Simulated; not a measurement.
# ZnCl: the cost of one run

Program: an electronic-structure code. Level of theory: DFT PBE, scalar-relativistic, plane waves, PAW. These are calculated values, not measurements.

2 further runs of the same task are left out: 1 that didn't finish, 1 set aside as unsound or not needed.

### 1 The structure to begin with

It takes space group P6_3mc (No. 186, hexagonal). The conventional cell has a = 3.844 Å, b = 3.844 Å, c = 6.305 Å, α = 90.00°, β = 90.00°, γ = 120.00°. Around Zn (site symmetry 3m) lie 4 S at 2.36 Å. S (site symmetry 3m) has 4 Zn at 2.36 Å as nearest neighbours.

Structure file:

```cif
data_structure
_symmetry_space_group_name_H-M 'P6_3mc'
_symmetry_Int_Tables_number 186
_cell_length_a 3.8441
_cell_length_b 3.8441
_cell_length_c 6.3046
_cell_angle_alpha 90.000
_cell_angle_beta 90.000
_cell_angle_gamma 120.000
_cell_volume 80.68
loop_
_atom_site_label
_atom_site_type_symbol
_atom_site_symmetry_multiplicity
_atom_site_Wyckoff_symbol
_atom_site_fract_x
_atom_site_fract_y
_atom_site_fract_z
_atom_site_occupancy
Zn1 Zn 2 b 0.33333 0.66667 0.00027 1
S1 S 2 b 0.33333 0.66667 0.37473 1
```

It goes back to an entry of the Materials Project.

This cell was relaxed beforehand with the same method: volume 20.17 Å³/atom, gap on the mesh 2.08 eV.

### 2 Swap S → Cl

ZnCl starts from the relaxed positions of ZnS, with all lengths scaled by 0.991, a guess from tabulated radii.

### 3 A first look at the start (ZnCl)

input.yaml reads:

```yaml
crystal:
  lattice:
    - [3.8107247117, 0.0, 0.0]
    - [-1.9053623558, 3.3001844072, 0.0]
    - [0.0, 0.0, 6.2499585765]
  atoms:
    - { symbol: Zn, position: [0.3333333333, 0.6666666667, 0.0002666736] }
    - { symbol: Zn, position: [0.6666666667, 0.3333333333, 0.5002666736] }
    - { symbol: Cl, position: [0.3333333333, 0.6666666667, 0.3747333264] }
    - { symbol: Cl, position: [0.6666666667, 0.3333333333, 0.8747333264] }
basis:
  ecutwfc: 420
kpoints:
  mp_grid: { grid: [6, 6, 4] }
hamiltonian:
  xc: pbe
scf:
  occupations: { method: gaussian, width: 0.1 }
output:
  forces: true
  stress: true
  eigenvalues: true
```

Started as:

```console
dft run input.yaml --threads 1 --pin off --max-ram 2560MiB --backend cpu --events-out ev --progress --plain --runs-dir out
```

What time and memory should one allow on 1 thread of Intel Xeon Platinum 8259CL at 2.50GHz (Skylake/Cascade Lake), shared host?

About 3.7 s, with a peak of 0.37 GiB.
